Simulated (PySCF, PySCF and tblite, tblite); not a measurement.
# C₆H₁₀F+: a path driven as rotation about a bond, and NMR exchange, part 2 of 2

PySCF and tblite. Atoms count from 0.

## 7. Shieldings, saddle of leg 1: B3LYP/pcSseg-1

The job: settings as JSON, then the geometry in Å.

```
{"job": {"kind": "nmr", "xc": "B3LYP", "basis": "pcSseg-1", "pop": false}, "charge": 1, "multiplicity": 1}
C      2.380223     0.618627     0.230285
C      1.851940    -0.462634    -0.697989
C      0.412119    -0.767814    -0.546560
C     -0.395664    -0.155730     0.318892
C     -1.775432    -0.327183     0.610384
C     -2.868176     0.407329     0.024558
F     -2.093974    -1.181721     1.535912
H      1.882029     1.569068     0.046263
H      2.259799     0.329578     1.273047
H      3.442528     0.770977     0.058156
H      2.025186    -0.180828    -1.741431
H      2.403487    -1.394867    -0.538794
H      0.012438    -1.535856    -1.195940
H      0.055081     0.606676     0.968951
H     -3.494344     0.860196     0.804465
H     -2.539372     1.148917    -0.697780
H     -3.557868    -0.304733    -0.452420
```

The log of the run:

```text
coarse grid: 13808 points
cycle   1  E = -333.9631978530  dE =  1.131e+00  |g| = 6.990e-01  |ddm| = 3.595e+00
cycle   2  E = -333.5019423800  dE =  4.613e-01  |g| = 1.520e+00  |ddm| = 1.796e+00
cycle   3  E = -334.0634818639  dE = -5.615e-01  |g| = 2.127e-01  |ddm| = 1.425e+00
cycle   4  E = -334.0724832032  dE = -9.001e-03  |g| = 1.235e-01  |ddm| = 3.189e-01
cycle   5  E = -334.0755650155  dE = -3.082e-03  |g| = 3.696e-02  |ddm| = 1.048e-01
cycle   6  E = -334.0758984308  dE = -3.334e-04  |g| = 8.522e-03  |ddm| = 3.371e-02
cycle   7  E = -334.0759165196  dE = -1.809e-05  |g| = 1.566e-03  |ddm| = 8.140e-03
cycle   8  E = -334.0759171077  dE = -5.881e-07  |g| = 5.716e-04  |ddm| = 1.727e-03
final grid: 132576 points
cycle   9  E = -334.1348937537  dE = -4.139e-05  |g| = 7.263e-03  |ddm| = 3.271e-02
cycle  10  E = -334.1348856244  dE =  8.129e-06  |g| = 9.725e-03  |ddm| = 1.199e-02
cycle  11  E = -334.1349060263  dE = -2.040e-05  |g| = 1.728e-03  |ddm| = 7.281e-03
cycle  12  E = -334.1349064855  dE = -4.592e-07  |g| = 1.852e-04  |ddm| = 1.178e-03
cycle  13  E = -334.1349064909  dE = -5.492e-09  |g| = 9.297e-05  |ddm| = 2.481e-04
cycle  14  E = -334.1349064929  dE = -1.972e-09  |g| = 2.913e-05  |ddm| = 1.073e-04
cycle  15  E = -334.1349064931  dE = -1.831e-10  |g| = 1.275e-05  |ddm| = 3.444e-05
converged SCF energy = -334.1349064931

GIAO shielding tensors (ppm)
atom      isotropic    diamagn.    paramagn.     s11        s22        s33       span
  0 C      169.823     249.486     -79.663    164.045    165.932    179.492     15.447
  1 C      148.894     249.591    -100.697    130.683    154.392    161.607     30.924
  2 C       13.028     255.817    -242.788    -95.623    -19.112    153.820    249.443
  3 C       54.857     268.088    -213.230    -20.853     77.075    108.350    129.203
  4 C     -118.884     252.791    -371.675   -355.073    -67.435     65.857    420.930
  5 C      139.911     254.360    -114.449    100.459    146.719    172.555     72.095
  6 F      -76.712     473.458    -550.170   -324.437   -258.555    352.857    677.294
  7 H       30.649      31.691      -1.042     26.773     28.764     36.410      9.637
  8 H       30.649      30.918      -0.268     26.678     28.752     36.518      9.840
  9 H       29.702      26.440       3.262     25.158     27.111     36.837     11.680
 10 H       28.814      29.133      -0.319     24.349     27.304     34.788     10.438
 11 H       28.837      28.290       0.547     24.262     27.256     34.993     10.731
 12 H       24.538      32.808      -8.270     21.757     23.560     28.298      6.541
 13 H       25.025      34.667      -9.642     23.202     23.312     28.561      5.359
 14 H       27.525      24.384       3.141     24.283     25.434     32.860      8.577
 15 H       27.502      30.490      -2.988     24.458     28.245     29.802      5.343
 16 H       27.644      24.715       2.929     24.633     25.505     32.793      8.160
```

Run time: 18 s. Hardware: 1 thread of INTEL XEON PLATINUM 8581C at 2.30GHz, shared host; peak memory 0.77 GiB.

Key values: HOMO -12.68 eV, LUMO -9.11 eV.

## 8. Shieldings, end: B3LYP/pcSseg-1

The job: settings as JSON, then the geometry in Å.

```
{"job": {"kind": "nmr", "xc": "B3LYP", "basis": "pcSseg-1", "pop": false}, "charge": 1, "multiplicity": 1}
C      2.563522     0.249516     0.384418
C      1.681093    -0.100822    -0.799441
C      0.244307    -0.138497    -0.601136
C     -0.395278     0.111123     0.591047
C     -1.769472     0.081437     0.778140
C     -2.842506    -0.190099    -0.166849
F     -2.179560     0.342039     1.993845
H      2.338343     1.243100     0.764159
H      2.447191    -0.470123     1.191067
H      3.605174     0.239136     0.077700
H      1.875070     0.583361    -1.640993
H      1.975369    -1.073625    -1.225287
H     -0.344830    -0.386328    -1.476689
H      0.195815     0.350975     1.466169
H     -3.526667     0.665809    -0.187735
H     -2.497883    -0.412907    -1.169788
H     -3.456242    -1.014811     0.212391
```

The log of the run:

```text
coarse grid: 13808 points
cycle   1  E = -334.0308831770  dE =  1.059e+00  |g| = 6.316e-01  |ddm| = 3.628e+00
cycle   2  E = -333.9165512987  dE =  1.143e-01  |g| = 1.001e+00  |ddm| = 1.168e+00
cycle   3  E = -334.1123752458  dE = -1.958e-01  |g| = 1.293e-01  |ddm| = 6.868e-01
cycle   4  E = -334.1157109134  dE = -3.336e-03  |g| = 6.099e-02  |ddm| = 1.453e-01
cycle   5  E = -334.1166081126  dE = -8.972e-04  |g| = 2.088e-02  |ddm| = 5.634e-02
cycle   6  E = -334.1166952128  dE = -8.710e-05  |g| = 5.846e-03  |ddm| = 2.009e-02
cycle   7  E = -334.1167027245  dE = -7.512e-06  |g| = 1.382e-03  |ddm| = 5.963e-03
final grid: 132576 points
cycle   8  E = -334.1756546378  dE = -4.787e-05  |g| = 8.040e-03  |ddm| = 5.041e-02
cycle   9  E = -334.1756410132  dE =  1.362e-05  |g| = 1.179e-02  |ddm| = 1.373e-02
cycle  10  E = -334.1756683415  dE = -2.733e-05  |g| = 1.826e-03  |ddm| = 9.055e-03
cycle  11  E = -334.1756689599  dE = -6.184e-07  |g| = 2.839e-04  |ddm| = 1.555e-03
cycle  12  E = -334.1756689722  dE = -1.232e-08  |g| = 1.740e-04  |ddm| = 3.353e-04
cycle  13  E = -334.1756689799  dE = -7.698e-09  |g| = 4.568e-05  |ddm| = 1.686e-04
cycle  14  E = -334.1756689804  dE = -5.115e-10  |g| = 1.205e-05  |ddm| = 4.520e-05
converged SCF energy = -334.1756689804

GIAO shielding tensors (ppm)
atom      isotropic    diamagn.    paramagn.     s11        s22        s33       span
  0 C      171.561     247.783     -76.221    164.715    169.456    180.513     15.798
  1 C      134.159     251.351    -117.192    101.371    144.531    156.573     55.202
  2 C      -51.875     261.208    -313.083   -205.242   -101.782    151.399    356.641
  3 C       50.280     260.870    -210.590    -31.968     32.705    150.102    182.070
  4 C      -53.245     254.455    -307.700   -196.013    -25.777     62.054    258.066
  5 C      157.265     253.071     -95.806    127.983    163.187    180.626     52.643
  6 F       80.136     474.917    -394.781   -115.473     -1.784    357.665    473.138
  7 H       30.276      30.246       0.029     26.405     28.325     36.097      9.692
  8 H       30.264      30.216       0.048     26.377     28.326     36.089      9.712
  9 H       29.721      25.872       3.849     24.887     27.553     36.722     11.835
 10 H       27.868      28.659      -0.790     23.305     27.024     33.276      9.971
 11 H       27.869      28.611      -0.741     23.328     26.995     33.285      9.956
 12 H       21.784      34.856     -13.072     14.994     22.188     28.170     13.176
 13 H       24.348      34.341      -9.993     21.216     21.272     30.555      9.339
 14 H       28.361      25.169       3.192     24.685     26.080     34.318      9.633
 15 H       28.448      31.469      -3.021     24.081     28.558     32.705      8.625
 16 H       28.359      25.078       3.281     24.655     26.112     34.311      9.656
```

Run time: 17 s. Hardware: 1 thread of INTEL XEON PLATINUM 8581C at 2.30GHz, shared host; peak memory 0.77 GiB.

In short: HOMO -13.60 eV, LUMO -8.71 eV.

## 9. Barriers, rates and exchange

The job: settings as JSON, then the geometry in Å.

```
{"job": {"smiles": "CC/C=C/[C+](C)F", "charge": 1, "mult": 1, "motion": "rotation", "what": "allyl or dienyl ion", "atoms": [3, 4], "drives": [{"terms": [["t", [2, 3, 4, 5], 0.25], ["t", [2, 3, 4, 6], 0.25], ["t", [13, 3, 4, 5], 0.25], ["t", [13, 3, 4, 6], 0.25]], "by": 180, "n": 12}], "study": "path", "level": {"kind": "nmr", "xc": "B3LYP", "basis": "pcSseg-1"}, "fields": [90, 300, 800], "first": 3, "seed": 89, "kind": "path"}, "charge": 1, "multiplicity": 1}
C      2.402588     0.749265     0.025160
C      1.926412    -0.639986    -0.357837
C      0.504498    -0.912009    -0.315806
C     -0.478166    -0.014259     0.048467
C     -1.823070    -0.347403     0.065926
C     -2.926090     0.525423     0.430789
F     -2.166186    -1.566227    -0.276705
H      1.986634     1.504582    -0.637177
H      2.129925     0.990889     1.049563
H      3.484667     0.798342    -0.051841
H      2.278742    -0.907151    -1.367185
H      2.420243    -1.404878     0.263170
H      0.198530    -1.915009    -0.598283
H     -0.214140     0.992608     0.335189
H     -3.494307     0.075851     1.252768
H     -2.599256     1.523363     0.703198
H     -3.645174     0.573697    -0.394552
```

The log of the run:

```text
stationary points (kcal/mol above the start)
  n  kind          group   xTB      DFT    lowest mode
  0  minimum      Cs       0.00     0.00      70.8
  1  saddle       C1      21.26    26.95    -477.1
  2  minimum      Cs       1.84     1.22      57.7

GFN2-xTB energies: T/K, barrier G, reaction G (kcal/mol), k forward, k back (1/s)
 150.00    20.02     1.85    4.2e-17    2.1e-14
 200.00    20.05     1.86   1.02e-09    1.1e-07
 250.00    20.10     1.86   2.82e-05     0.0012
 298.15    20.15     1.87     0.0212      0.498
 350.00    20.21     1.88       3.49       51.8
 400.00    20.28     1.88        138   1.47e+03
 500.00    20.45     1.89   2.41e+04   1.62e+05

B3LYP/pcSseg-1 + D3(BJ) energies: T/K, barrier G, reaction G (kcal/mol), k forward, k back (1/s)
 150.00    25.71     1.23   2.15e-25   1.34e-23
 200.00    25.74     1.24   6.18e-16   1.39e-14
 250.00    25.79     1.24      3e-10   3.66e-09
 298.15    25.84     1.25   1.43e-06   1.18e-05
 350.00    25.90     1.26   0.000978    0.00594
 400.00    25.97     1.26      0.107      0.525
 500.00    26.14     1.27       78.4        282
```

Hardware: 1 thread of INTEL XEON PLATINUM 8581C at 2.30GHz, shared host.

Barriers by level (kcal/mol; entropies in cal/(mol K)). Zero-point and thermal terms come from xTB in every row. ΔG‡ leaves symmetry out; the rate counts equivalent paths (a factor of 2); effective ΔG‡, where given, is the barrier that would give that rate by Eyring's equation alone:

```tsv
level	ΔE‡	with zero-point	ΔH‡	ΔS‡	ΔG‡ (298 K)	ΔE of reaction	k at 298 K (1/s)	effective ΔG‡
GFN2-xTB	21.26	20.02	19.81	-1.1	20.15	1.84	0.021	19.74
B3LYP/pcSseg-1 + D3(BJ)	26.95	25.71	25.50	-1.1	25.84	1.22	1.4e-06	25.43
```

Sites that the driver pairs across this motion, and where their lines would merge (no couplings; faster rotations, inversion at nitrogen or exchange between molecules can average them sooner):

```tsv
nucleus	sites: shielding (ppm)	proton frequency (MHz)	spread (Hz)	coalescence (K)	lines at 298 K
19F	F6: 115.2; F6 (end): 80.1	800	26370	632	–
13C	C5: 152.4; C5 (end): 157.3	800	975	542	–
13C	C4: -48.4; C4 (end): -53.2	800	974	542	–
13C	C3: 52.5; C3 (end): 50.3	800	443	524	–
13C	C2: -50.4; C2 (end): -51.9	800	306	516	–
13C	C1: 134.9; C1 (end): 134.2	800	151	502	–
1H	H12: 21.66; H12 (end): 21.78	800	103	494	–
1H	H13: 24.47; H13 (end): 24.35	800	97	493	–
```

Rows that set an atom against itself at the end compare its shielding in the two forms.

## 10. Results

What follows sums up all 2 parts.

```
                         quantity                               value
barrier (B3LYP/pcSseg-1 + D3(BJ))  ΔE‡ 26.9, ΔG‡(298 K) 25.8 kcal/mol
               barrier (GFN2-xTB)                   ΔE‡ 21.3 kcal/mol
                    rate at 298 K                         1.4e-06 s⁻¹
                  end of the path         1.2 kcal/mol from the start
```

**Reading.** The barrier is 26.9 kcal/mol at the DFT level (xTB: 21.3); with thermal terms and the count of paths the DFT value gives a rate of 1.4e-06 s⁻¹ at 298 K. An error of 1.4 kcal/mol changes that rate tenfold.

Hardware for the timed runs behind this: one thread of Intel Xeon Platinum 8581C. The machines were shared with other jobs.
